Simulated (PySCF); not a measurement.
# CrH₈O₄ (+3): ligand-field states

Wanted: ligand-field states for CrH₈O₄ (+3).

Programs: PySCF 2.14.0, with routines of our own; each step states its level. All values are computed. Atoms count from 0.

## 1. The system as given

13 atoms, charge 3, states of the metal's open shell are computed; geometry from: model geometry, bond lengths from ionic radii.

## 2. Ligand-field states: state-averaged CASSCF

The job: settings as JSON, then the geometry in Å.

```
{"job": {"kind": "lf", "basis": {"metal": "x2c-TZVPall", "ligand": "x2c-SVPall"}, "nevpt": true}, "charge": 3, "metal": "Cr", "open_shell": "d3"}
Cr     0.000000     0.000000     0.000000
O      1.070985     1.070985     1.070985
H      0.854953     1.950969     1.402962
H      1.950969     0.854953     1.402962
O     -1.070985    -1.070985     1.070985
H     -0.854953    -1.950969     1.402962
H     -1.950969    -0.854953     1.402962
O     -1.070985     1.070985    -1.070985
H     -1.950969     0.854953    -1.402962
H     -0.854953     1.950969    -1.402962
O      1.070985    -1.070985    -1.070985
H      1.950969    -0.854953    -1.402962
H      0.854953    -1.950969    -1.402962
```

Method: state-averaged CASSCF of the metal d shell, SC-NEVPT2 on the averaged canonical orbitals, state-interaction spin-orbit coupling.

Launch:

```sh
OMP_NUM_THREADS=1 python lf_run.py task.json out
```

One launch serves the whole session: the jobs run in the order shown.

Log:

```text
basis functions 144, electrons 61, active (3e, 5o)
stage 1: DIIS on the effective Fock matrix, level shift 0.30
cycle   1  E = -1348.0965459288  dE = -1.348e+03  max|g| = 2.589e+00
cycle   2  E = -1348.8199799644  dE = -7.234e-01  max|g| = 2.121e+00
cycle   3  E = -1348.7010600818  dE =  1.189e-01  max|g| = 3.061e+00
cycle   4  E = -1352.3302471011  dE = -3.629e+00  max|g| = 3.698e-01
cycle   5  E = -1352.4515951180  dE = -1.213e-01  max|g| = 1.201e-01
cycle   6  E = -1352.4673363213  dE = -1.574e-02  max|g| = 5.218e-02
cycle   7  E = -1352.4692944351  dE = -1.958e-03  max|g| = 2.593e-02
cycle   8  E = -1352.4698153127  dE = -5.209e-04  max|g| = 8.333e-03
cycle   9  E = -1352.4699073994  dE = -9.209e-05  max|g| = 4.436e-03
cycle  10  E = -1352.4699220845  dE = -1.469e-05  max|g| = 2.197e-03
cycle  11  E = -1352.4699249659  dE = -2.881e-06  max|g| = 1.025e-03
...
cycle  32  E = -1352.4699260879  dE =  1.705e-10  max|g| = 3.448e-05
cycle  33  E = -1352.4699260877  dE =  2.199e-10  max|g| = 3.818e-05
cycle  34  E = -1352.4699260874  dE =  3.208e-10  max|g| = 4.249e-05
cycle  35  E = -1352.4699260873  dE =  4.911e-11  max|g| = 3.991e-05
cycle  36  E = -1352.4699260869  dE =  3.968e-10  max|g| = 4.343e-05
cycle  37  E = -1352.4699260864  dE =  4.600e-10  max|g| = 5.036e-05
cycle  38  E = -1352.4699260858  dE =  6.150e-10  max|g| = 5.429e-05
cycle  39  E = -1352.4699260851  dE =  6.944e-10  max|g| = 6.306e-05
cycle  40  E = -1352.4699260842  dE =  9.238e-10  max|g| = 7.337e-05
stage 2: quasi-Newton rotations from the point of smallest gradient
cycle  42  E = -1352.4699260888  dE = -5.336e-10  max|g| = 5.647e-06
converged average energy = -1352.4699260888

 mult deg   label        CASSCF/cm-1   NEVPT2/cm-1
   4   2   4E                  0.0           0.0
   4   1   4A2              1488.2        2073.1
   4   1   4B2              4533.6        4536.2
   2   1   2A1              9078.4        5663.7
   4   2   4E               9365.1       10750.0
   2   1   2B1             13282.1       11463.0
   2   2   2E              15321.9       12498.9
   2   2   2E              17441.7       15872.1
   2   1   2A2             18078.4       17068.3
   2   1   2B2             19593.7       18231.1
   4   1   4B1             16320.9       18504.4
   2   2   2E              21813.8       19577.1
   4   2   4E              21470.2       19610.7
   2   1   2A1             21278.3       19915.9
   2   1   2A2             23439.8       21372.9
   4   1   4A2             23512.8       21891.5
   2   1   2A2             25544.6       24205.5
   2   1   2B2             26883.9       25650.2
   2   1   2B1             27654.7       25715.8
   2   2   2E              27392.4       26490.5
   2   2   2E              29352.5       29016.3
   2   2   2E              31689.3       30229.4
   2   1   2B2             32311.0       30249.3
   2   1   2A1             30874.4       30977.1
   2   1   2A2             33663.8       33639.4
   2   2   2E              34175.4       33716.1
   2   1   2B1             34368.7       33745.5
   2   1   2A1             34976.4       34283.9
   2   1   2B2             40862.8       36244.7
   2   2   2E              42498.1       38610.0
   2   1   2B1             43029.1       39185.7
   2   2   2E              43064.1       39511.2
   2   1   2A2             43641.1       40241.9
   2   1   2B1             62536.3       54546.5
   2   1   2B2             64001.0       56885.2
   2   1   2A1             65137.2       57702.0
   2   2   2E              65102.6       58110.9

spin-orbit levels / cm-1
      0.00  x2  4E 1.00
     88.07  x2  4E 0.99
    168.24  x2  4E 0.99
    265.69  x2  4E 0.99
   2228.31  x2  4A2 0.98
   2233.15  x2  4A2 0.99
   4687.40  x2  4B2 1.00
   4705.96  x2  4B2 1.00
   5829.27  x2  2A1 0.99
  10820.31  x2  4E 1.00
  10847.69  x2  4E 0.98
  10894.27  x2  4E 0.98
  10984.32  x2  4E 1.00
  11610.75  x2  2B1 0.99
  12629.77  x2  2E 0.98
  12755.20  x2  2E 0.97
  15992.83  x2  2E 1.00
  16049.20  x2  2E 0.99
  17225.48  x2  2A2 0.98
  18307.73  x2  2B2 0.79 4B1 0.21
  18656.70  x2  4B1 0.99
  18756.92  x2  4B1 0.79 2B2 0.20
  19421.35  x2  2E 0.56 4E 0.37 2A1 0.06
  19533.05  x2  2E 0.50 4E 0.48
  19610.22  x2  4E 0.96
  19863.24  x2  4E 1.00
  19865.42  x2  4E 0.57 2E 0.22 2A1 0.19
  20040.40  x2  4E 0.51 2E 0.48
  20175.64  x2  2A1 0.75 2E 0.20 4E 0.05
  21600.50  x2  2A2 0.96 4E 0.03
```

Run time: 9.9 s. Hardware: 1 thread of Arm Neoverse V2, shared host; peak memory 0.3 GiB.

In short:

```csv
quantity,value
spin-orbit constant ζ,247 cm⁻¹
```

Powder susceptibility:

```csv
T (K),χT (cm³ K/mol),μ(eff)
2,0.551,2.10
5,0.581,2.15
10,0.629,2.24
20,0.725,2.41
30,0.815,2.55
50,0.965,2.78
75,1.109,2.98
100,1.222,3.13
150,1.387,3.33
200,1.496,3.46
250,1.574,3.55
300,1.634,3.62
```

The fields below are evaluated on a grid from the run's orbitals.

The spin density lies nearest to Cr0 93 %.

## 3. Ligand-field states: state-averaged CASSCF (angle to the S4 axis at 45°)

The job: settings as JSON, then the geometry in Å.

```
{"job": {"kind": "lf", "basis": {"metal": "x2c-TZVPall", "ligand": "x2c-SVPall"}, "nevpt": true, "reuse": true}, "charge": 3, "metal": "Cr", "open_shell": "d3"}
Cr     0.000000     0.000000     0.000000
O      0.927500     0.927500     1.311683
H      0.666992     1.763008     1.718269
H      1.763008     0.666992     1.718269
O     -0.927500    -0.927500     1.311683
H     -0.666992    -1.763008     1.718269
H     -1.763008    -0.666992     1.718269
O     -0.927500     0.927500    -1.311683
H     -1.763008     0.666992    -1.718269
H     -0.666992     1.763008    -1.718269
O      0.927500    -0.927500    -1.311683
H      1.763008    -0.666992    -1.718269
H      0.666992    -1.763008    -1.718269
```

Level: state-averaged CASSCF of the metal d shell, SC-NEVPT2 on the averaged canonical orbitals, state-interaction spin-orbit coupling.

Log:

```text
basis functions 144, electrons 61, active (3e, 5o)
start from the orbitals of the previous structure
stage 1: DIIS on the effective Fock matrix, level shift 0.30
cycle   1  E = -1348.9224412965  dE = -1.349e+03  max|g| = 2.365e+00
cycle   2  E = -1352.1565561115  dE = -3.234e+00  max|g| = 6.296e-01
cycle   3  E = -1352.4082988340  dE = -2.517e-01  max|g| = 1.721e-01
cycle   4  E = -1352.4355468687  dE = -2.725e-02  max|g| = 7.925e-02
cycle   5  E = -1352.4462510804  dE = -1.070e-02  max|g| = 7.351e-02
cycle   6  E = -1352.4538937138  dE = -7.643e-03  max|g| = 1.679e-02
cycle   7  E = -1352.4543841372  dE = -4.904e-04  max|g| = 8.919e-03
cycle   8  E = -1352.4545233903  dE = -1.393e-04  max|g| = 4.263e-03
cycle   9  E = -1352.4545592958  dE = -3.591e-05  max|g| = 3.008e-03
cycle  10  E = -1352.4545762225  dE = -1.693e-05  max|g| = 1.798e-03
...
cycle  28  E = -1352.4545815448  dE =  4.172e-08  max|g| = 7.545e-04
cycle  29  E = -1352.4545814710  dE =  7.382e-08  max|g| = 7.143e-04
cycle  30  E = -1352.4545813756  dE =  9.539e-08  max|g| = 7.413e-04
cycle  31  E = -1352.4545813096  dE =  6.603e-08  max|g| = 8.458e-04
cycle  32  E = -1352.4545811924  dE =  1.172e-07  max|g| = 9.220e-04
cycle  33  E = -1352.4545811028  dE =  8.960e-08  max|g| = 1.001e-03
stage 2: quasi-Newton rotations from the point of smallest gradient
cycle  35  E = -1352.4545821564  dE = -3.118e-07  max|g| = 1.795e-04
cycle  36  E = -1352.4545822046  dE = -4.813e-08  max|g| = 8.045e-05
cycle  37  E = -1352.4545822111  dE = -6.543e-09  max|g| = 1.649e-05
cycle  38  E = -1352.4545822113  dE = -2.258e-10  max|g| = 2.435e-06
converged average energy = -1352.4545822113

 mult deg   label        CASSCF/cm-1   NEVPT2/cm-1
   4   1   4A2                 0.0           0.0
   4   2   4E               3879.6        4144.7
   2   1   2A1             11379.0        8080.6
   4   2   4E               9242.5       10182.4
   4   1   4B2              9758.4       10253.8
   2   1   2A2             16422.0       15017.0
   2   1   2B1             17094.0       15244.3
   2   2   2E              18467.3       15791.5
   2   1   2B2             20285.2       18298.7
   4   1   4B1             17194.0       19314.7
   4   2   4E              21283.6       19328.5
   2   1   2A2             22673.1       20053.3
   2   2   2E              21673.9       20444.4
   2   2   2E              23480.9       21916.3
   2   1   2A1             23876.1       23489.3
   2   2   2E              27942.2       26384.5
   2   1   2A1             28758.5       27217.1
   2   1   2B1             29528.3       27588.6
   2   1   2B2             29281.6       28142.5
   2   1   2A2             29837.1       28632.6
   4   1   4A2             30701.7       29538.5
   2   1   2B2             33049.9       29883.9
   2   2   2E              31347.9       29900.6
   2   2   2E              30527.6       30567.5
   2   2   2E              33817.3       31733.3
   2   1   2B1             35593.4       34264.6
   2   1   2A1             35935.9       35439.7
   2   1   2A2             36358.5       36507.5
   2   2   2E              42845.3       39100.7
   2   1   2B2             45084.0       41680.1
   2   1   2B1             45574.5       42186.4
   2   2   2E              48028.2       45045.9
   2   1   2A2             48409.1       45365.0
   2   1   2B1             62406.6       54716.6
   2   1   2B2             65077.3       58292.2
   2   2   2E              68121.0       61040.8
   2   1   2A1             70588.4       63284.3

spin-orbit levels / cm-1
      0.00  x2  4A2 0.99
     23.36  x2  4A2 1.00
   4097.17  x2  4E 1.00
   4154.91  x2  4E 1.00
   4194.73  x2  4E 1.00
   4230.00  x2  4E 0.99
   8109.93  x2  2A1 0.99
  10053.65  x2  4E 1.00
  10151.49  x2  4E 1.00
  10257.36  x2  4E 0.91 4B2 0.09
  10278.44  x2  4B2 0.91 4E 0.09
  10296.60  x2  4B2 1.00
  10384.07  x2  4E 0.99
  15045.55  x2  2A2 0.99
  15264.87  x2  2B1 0.98
  15764.90  x2  2E 0.99
  15913.78  x2  2E 0.97
  18334.22  x2  2B2 0.97
  19135.08  x2  4E 0.88 2A2 0.12
  19276.37  x2  4E 0.76 4B1 0.24
  19299.65  x2  4B1 0.60 4E 0.39
  19363.96  x2  4B1 0.75 4E 0.24
  19412.96  x2  4E 0.81 4B1 0.18
  19504.16  x2  4E 0.79 4B1 0.20
  20197.75  x2  2A2 0.85 4E 0.12
  20446.43  x2  2E 1.00
  20539.16  x2  2E 0.97
  21856.24  x2  2E 0.99
  22077.69  x2  2E 0.99
  23534.90  x2  2A1 0.99
```

Run time: 7.5 s. Hardware: 1 thread of Arm Neoverse V2, shared host; peak memory 0.3 GiB.

Key values:

| quantity | value |
| --- | --- |
| spin-orbit constant ζ | 247 cm⁻¹ |

Powder susceptibility:

```csv
T (K),χT (cm³ K/mol),μ(eff)
2,1.065,2.92
20,1.542,3.51
100,1.711,3.70
300,1.775,3.77
```

## 4. Ligand-field states: state-averaged CASSCF (angle to the S4 axis at 50°)

The job: settings as JSON, then the geometry in Å.

```
{"job": {"kind": "lf", "basis": {"metal": "x2c-TZVPall", "ligand": "x2c-SVPall"}, "nevpt": true, "reuse": true}, "charge": 3, "metal": "Cr", "open_shell": "d3"}
Cr     0.000000     0.000000     0.000000
O      1.004808     1.004808     1.192371
H      0.768263     1.864279     1.561974
H      1.864279     0.768263     1.561974
O     -1.004808    -1.004808     1.192371
H     -0.768263    -1.864279     1.561974
H     -1.864279    -0.768263     1.561974
O     -1.004808     1.004808    -1.192371
H     -1.864279     0.768263    -1.561974
H     -0.768263     1.864279    -1.561974
O      1.004808    -1.004808    -1.192371
H      1.864279    -0.768263    -1.561974
H      0.768263    -1.864279    -1.561974
```

Level: state-averaged CASSCF of the metal d shell, SC-NEVPT2 on the averaged canonical orbitals, state-interaction spin-orbit coupling.

Log:

```text
basis functions 144, electrons 61, active (3e, 5o)
start from the orbitals of the previous structure
stage 1: DIIS on the effective Fock matrix, level shift 0.30
cycle   1  E = -1351.2767183159  dE = -1.351e+03  max|g| = 1.626e+00
cycle   2  E = -1352.3704350413  dE = -1.094e+00  max|g| = 3.755e-01
cycle   3  E = -1352.4534492552  dE = -8.301e-02  max|g| = 8.768e-02
cycle   4  E = -1352.4618762573  dE = -8.427e-03  max|g| = 6.912e-02
cycle   5  E = -1352.4657894730  dE = -3.913e-03  max|g| = 2.235e-02
cycle   6  E = -1352.4661223389  dE = -3.329e-04  max|g| = 1.268e-02
cycle   7  E = -1352.4663119815  dE = -1.896e-04  max|g| = 9.963e-03
cycle   8  E = -1352.4663841920  dE = -7.221e-05  max|g| = 2.695e-03
cycle   9  E = -1352.4663929704  dE = -8.778e-06  max|g| = 2.276e-03
cycle  10  E = -1352.4663958915  dE = -2.921e-06  max|g| = 1.510e-03
...
cycle  29  E = -1352.4663969676  dE =  4.955e-08  max|g| = 5.202e-04
cycle  30  E = -1352.4663968867  dE =  8.090e-08  max|g| = 5.571e-04
cycle  31  E = -1352.4663967798  dE =  1.069e-07  max|g| = 7.144e-04
cycle  32  E = -1352.4663966453  dE =  1.345e-07  max|g| = 7.614e-04
cycle  33  E = -1352.4663964616  dE =  1.837e-07  max|g| = 9.292e-04
cycle  34  E = -1352.4663962225  dE =  2.391e-07  max|g| = 9.712e-04
cycle  35  E = -1352.4663959178  dE =  3.047e-07  max|g| = 1.173e-03
stage 2: quasi-Newton rotations from the point of smallest gradient
cycle  37  E = -1352.4663972882  dE = -2.998e-08  max|g| = 6.230e-05
cycle  38  E = -1352.4663972937  dE = -5.481e-09  max|g| = 3.322e-05
cycle  39  E = -1352.4663972942  dE = -5.091e-10  max|g| = 6.450e-06
converged average energy = -1352.4663972942

 mult deg   label        CASSCF/cm-1   NEVPT2/cm-1
   4   1   4A2                 0.0           0.0
   4   2   4E               1403.6        1235.3
   2   1   2A1              9502.6        5836.9
   4   1   4B2              6614.4        6472.8
   4   2   4E               8560.2        9383.2
   2   1   2B1             14544.9       12484.9
   2   2   2E              16299.1       13177.8
   2   1   2A2             16508.4       15032.8
   2   2   2E              19023.8       17318.9
   2   1   2B2             19519.5       17657.3
   4   1   4B1             16171.0       17942.0
   4   2   4E              20632.6       18384.3
   2   1   2A2             22494.5       19903.2
   2   2   2E              22230.2       20041.2
   2   1   2A1             22725.9       21589.1
   4   1   4A2             26491.7       24784.9
   2   1   2A2             27062.4       25285.2
   2   2   2E              27020.6       25393.7
   2   1   2B2             27388.5       25847.5
   2   1   2B1             28507.8       26361.2
   2   1   2A1             28447.5       27326.6
   2   2   2E              29239.0       28648.1
   2   1   2B2             32138.9       28989.1
   2   2   2E              31806.0       29683.3
   2   2   2E              32520.4       31431.7
   2   1   2B1             34261.9       32872.7
   2   1   2A1             34778.1       33859.4
   2   1   2A2             34506.3       34344.3
   2   1   2B2             42149.3       37902.5
   2   2   2E              42085.4       38088.6
   2   1   2B1             43629.2       39690.4
   2   2   2E              44615.2       40902.0
   2   1   2A2             45186.9       41543.8
   2   1   2B1             61310.0       52963.0
   2   1   2B2             63780.9       56463.8
   2   2   2E              65737.8       58265.0
   2   1   2A1             67177.2       59436.6

spin-orbit levels / cm-1
      0.00  x2  4A2 0.96 4E 0.03
     43.88  x2  4A2 0.98
   1173.29  x2  4E 1.00
   1275.54  x2  4E 0.98
   1348.83  x2  4E 0.99
   1424.84  x2  4E 0.97
   5908.41  x2  2A1 0.99
   6534.11  x2  4B2 1.00
   6553.01  x2  4B2 1.00
   9343.28  x2  4E 1.00
   9401.19  x2  4E 1.00
   9469.89  x2  4E 0.99
   9560.16  x2  4E 1.00
  12541.77  x2  2B1 0.98
  13198.07  x2  2E 0.99
  13337.63  x2  2E 0.98
  15089.62  x2  2A2 0.99
  17333.71  x2  2E 0.94 2B2 0.05
  17419.81  x2  2E 0.98
  17695.66  x2  2B2 0.79 4B1 0.14 2E 0.06
  18012.65  x2  4B1 0.98
  18064.77  x2  4B1 0.82 2B2 0.14 4E 0.03
  18283.75  x2  4E 0.96 2A2 0.04
  18382.88  x2  4E 0.98
  18460.84  x2  4E 0.97
  18562.42  x2  4E 0.98
  19967.24  x2  2A2 0.50 2E 0.47
  20118.31  x2  2E 0.50 2A2 0.45 4E 0.04
  20227.12  x2  2E 0.98
  21679.03  x2  2A1 0.99
```

Wall time 7.5 s (1 thread of Arm Neoverse V2, shared host); peak memory 0.3 GiB.

In short:

```csv
quantity,value
spin-orbit constant ζ,247 cm⁻¹
```

Powder susceptibility:

```csv
T (K),χT (cm³ K/mol),μ(eff)
2,0.857,2.62
20,1.149,3.03
100,1.482,3.44
300,1.642,3.62
```

## 5. Ligand-field states: state-averaged CASSCF (angle to the S4 axis at 60°)

The job: settings as JSON, then the geometry in Å.

```
{"job": {"kind": "lf", "basis": {"metal": "x2c-TZVPall", "ligand": "x2c-SVPall"}, "nevpt": true, "reuse": true}, "charge": 3, "metal": "Cr", "open_shell": "d3"}
Cr     0.000000     0.000000     0.000000
O      1.135951     1.135951     0.927500
H      0.940057     2.036073     1.215000
H      2.036073     0.940057     1.215000
O     -1.135951    -1.135951     0.927500
H     -0.940057    -2.036073     1.215000
H     -2.036073    -0.940057     1.215000
O     -1.135951     1.135951    -0.927500
H     -2.036073     0.940057    -1.215000
H     -0.940057     2.036073    -1.215000
O      1.135951    -1.135951    -0.927500
H      2.036073    -0.940057    -1.215000
H      0.940057    -2.036073    -1.215000
```

Level: state-averaged CASSCF of the metal d shell, SC-NEVPT2 on the averaged canonical orbitals, state-interaction spin-orbit coupling.

Log:

```text
basis functions 144, electrons 61, active (3e, 5o)
start from the orbitals of the previous structure
stage 1: DIIS on the effective Fock matrix, level shift 0.30
cycle   1  E = -1348.9914733089  dE = -1.349e+03  max|g| = 1.972e+00
cycle   2  E = -1352.1615387350  dE = -3.170e+00  max|g| = 5.096e-01
cycle   3  E = -1352.4247934555  dE = -2.633e-01  max|g| = 1.428e-01
cycle   4  E = -1352.4550801095  dE = -3.029e-02  max|g| = 1.000e-01
cycle   5  E = -1352.4662501458  dE = -1.117e-02  max|g| = 3.869e-02
cycle   6  E = -1352.4673832251  dE = -1.133e-03  max|g| = 2.320e-02
cycle   7  E = -1352.4682892071  dE = -9.060e-04  max|g| = 1.267e-02
cycle   8  E = -1352.4684964231  dE = -2.072e-04  max|g| = 8.207e-03
cycle   9  E = -1352.4685554795  dE = -5.906e-05  max|g| = 4.338e-03
cycle  10  E = -1352.4685739551  dE = -1.848e-05  max|g| = 1.160e-03
...
cycle  34  E = -1352.4685762659  dE =  1.092e-08  max|g| = 2.236e-04
cycle  35  E = -1352.4685762529  dE =  1.303e-08  max|g| = 2.328e-04
cycle  36  E = -1352.4685762467  dE =  6.193e-09  max|g| = 2.906e-04
cycle  37  E = -1352.4685762392  dE =  7.459e-09  max|g| = 3.186e-04
cycle  38  E = -1352.4685762351  dE =  4.148e-09  max|g| = 3.484e-04
cycle  39  E = -1352.4685762352  dE = -1.182e-10  max|g| = 3.783e-04
cycle  40  E = -1352.4685762271  dE =  8.131e-09  max|g| = 4.272e-04
stage 2: quasi-Newton rotations from the point of smallest gradient
cycle  42  E = -1352.4685763211  dE = -6.284e-09  max|g| = 3.064e-05
cycle  43  E = -1352.4685763223  dE = -1.221e-09  max|g| = 1.006e-05
cycle  44  E = -1352.4685763224  dE = -1.053e-10  max|g| = 2.066e-06
converged average energy = -1352.4685763224

 mult deg   label        CASSCF/cm-1   NEVPT2/cm-1
   4   2   4E                  0.0           0.0
   4   1   4B2              3617.2        3754.2
   4   1   4A2              4946.3        5987.0
   2   1   2A1             10470.1        7163.7
   2   1   2B1             13664.1       11801.2
   2   2   2E              15787.0       13241.1
   4   2   4E              12128.5       14006.9
   2   2   2E              17281.5       15658.4
   2   1   2B2             20438.2       19192.8
   2   1   2A1             20679.9       19256.4
   2   2   2E              22460.8       20062.7
   2   1   2A2             21171.5       20147.3
   4   1   4A2             21997.8       20305.6
   4   1   4B1             18086.5       20698.8
   4   2   4E              24354.8       22851.9
   2   1   2A2             25012.5       23627.8
   2   1   2B1             27333.5       25437.9
   2   1   2A2             26643.8       25888.9
   2   1   2B2             28762.1       27904.8
   2   2   2E              29402.5       29165.4
   2   2   2E              31128.4       30470.7
   2   1   2B2             32989.6       31699.1
   2   2   2E              32408.8       32093.6
   2   1   2A2             34433.8       34156.2
   2   1   2A1             34446.3       34983.4
   2   1   2B1             36009.6       35846.5
   2   1   2B2             42331.6       37643.1
   2   2   2E              38139.7       37796.9
   2   1   2A1             38250.7       38048.6
   2   2   2E              43479.9       39652.3
   2   1   2B1             43942.4       40184.2
   2   1   2A2             44273.9       41282.5
   2   2   2E              45066.4       41606.2
   2   1   2A1             64872.5       57841.7
   2   1   2B2             66290.7       59324.9
   2   1   2B1             67134.3       59876.2
   2   2   2E              66944.0       60773.5

spin-orbit levels / cm-1
      0.00  x2  4E 1.00
    102.74  x2  4E 1.00
    198.78  x2  4E 1.00
    300.97  x2  4E 1.00
   3922.51  x2  4B2 1.00
   3941.57  x2  4B2 0.99
   6098.96  x2  4A2 0.95 2A1 0.04
   6152.24  x2  4A2 1.00
   7377.17  x2  2A1 0.96 4A2 0.04
  11962.26  x2  2B1 0.99
  13284.61  x2  2E 0.93 4E 0.07
  13398.85  x2  2E 0.90 4E 0.09
  14103.57  x2  4E 1.00
  14228.05  x2  4E 0.90 2E 0.09
  14237.56  x2  4E 0.99
  14261.07  x2  4E 0.93 2E 0.06
  15792.13  x2  2E 1.00
  15868.36  x2  2E 1.00
  19338.42  x2  2B2 0.96
  19371.94  x2  2A1 0.93 2E 0.06
  20054.45  x2  2E 0.65 4A2 0.33
  20113.50  x2  2E 0.69 4A2 0.14 2A2 0.10
  20337.88  x2  2A2 0.87 4A2 0.07 2E 0.04
  20550.29  x2  4A2 0.77 2E 0.19
  20671.27  x2  4A2 0.67 2E 0.32
  20875.27  x2  4B1 0.99
  20913.90  x2  4B1 0.97
  22862.74  x2  4E 0.94 2A2 0.05
  23003.96  x2  4E 0.99
  23076.10  x2  4E 0.99
```

It took 8.1 s on 1 thread of Arm Neoverse V2, shared host; peak memory 0.3 GiB.

From this job:

| quantity | value |
| --- | --- |
| spin-orbit constant ζ | 248 cm⁻¹ |

Powder susceptibility:

```csv
T (K),χT (cm³ K/mol),μ(eff)
2,0.515,2.03
20,0.670,2.31
100,1.166,3.05
300,1.628,3.61
```

(Continued in part 2 of 3.)
